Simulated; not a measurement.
Run this with the DFT code, driven from Python and show what comes out.

Script `scan_ch2nosn.py`:
```python
"""Stretching a bond of CH2NOSn, the rest held rigid."""

import dft as az
import numpy as np

GEOMETRY = """
O     1.96640   -1.23860    1.17980
C     0.81410   -1.19640    0.60070
N    -0.34370   -1.19160    0.00660
Sn   -1.04100    0.58650   -0.66550
H    -0.02770    1.28560   -1.85110
H    -1.32610    1.69060    0.68320
"""

geometry = az.Crystal.molecule()
for line in GEOMETRY.strip().splitlines():
    symbol, *xyz = line.split()
    geometry = geometry.atom(symbol, [float(v) for v in xyz])

symbols = [site.symbol for site in geometry.cartesian_sites]
start = np.array([site.position_ang for site in geometry.cartesian_sites])
axis = (start[1] - start[2]) / np.linalg.norm(start[1] - start[2])
moving = [0, 1]
lengths, energies = [1.145, 1.197, 1.249, 1.301, 1.353, 1.405, 1.457, 1.536], []
for length in lengths:
    xyz = start.copy()
    xyz[moving] += (length - np.linalg.norm(start[1] - start[2])) * axis
    point = az.Crystal.molecule()
    for symbol, place in zip(symbols, xyz):
        point = point.atom(symbol, place.tolist())
    job = (
        point.calculation()
        .basis(gaussian="def2-SVP")
        .functional("r2scan", dispersion="d3bj")
        .spin("collinear", total=1)
    )
    r = job.run(threads=1).report
    energies.append(r["free_energy_ev"])
    print(f"r = {length:6.3f} A  E = {energies[-1]:.5f} eV  <S^2> = {abs(r['mean_field']['state']['spin_squared']):.3f}")

# quartic fit about the minimum
fit = np.polynomial.Polynomial.fit(lengths, np.array(energies) - min(energies), 4).convert()
roots = [r.real for r in fit.deriv().roots() if abs(r.imag) < 1e-9 and fit.deriv(2)(r.real) > 0]
r_e = min(roots, key=lambda r: abs(r - lengths[int(np.argmin(energies))]))
print(f"minimum of the fit at {r_e:.4f} A, force constant {fit.deriv(2)(r_e):.2f} eV/A^2")
```

Output of `python scan_ch2nosn.py`:
```text
DeckWarning: the engine holds no damping parameters fitted to this dispersion correction and functional, so the run takes those fitted to r2scan beside the three-body term, which d3bj leaves out (hamiltonian.dispersion, under Limitations)
r =  1.145 A  E = -10432.34071 eV  <S^2> = 0.752
r =  1.197 A  E = -10432.59104 eV  <S^2> = 0.752
r =  1.249 A  E = -10432.56569 eV  <S^2> = 0.752
r =  1.301 A  E = -10432.34510 eV  <S^2> = 0.752
r =  1.353 A  E = -10431.99064 eV  <S^2> = 0.752
r =  1.405 A  E = -10431.54937 eV  <S^2> = 0.752
r =  1.457 A  E = -10431.05748 eV  <S^2> = 0.752
r =  1.536 A  E = -10430.27374 eV  <S^2> = 0.752
minimum of the fit at 1.2172 A, force constant 88.93 eV/A^2
```
(Warnings from the package without file and line.)

What to keep in mind:
- Total energies depend on the basis set; only differences at equal settings carry meaning.
- The rest of the molecule is held rigid at a force-field or estimated start geometry, and the basis set is modest; single-reference methods fail as a bond breaks.
- def2 sets replace the cores of elements past krypton by effective core potentials.
- The species is open-shell (spin multiplicity 2).
- Spin-orbit coupling of the heavy open-shell atom is left out.
- A dispersion term here runs with damping parameters fitted for another variant or functional.
- Hardware and time: 44 s on 1 thread of Intel(R) Xeon(R) Processor @ 2.30GHz, on a shared host, peak memory 0.32 GiB.
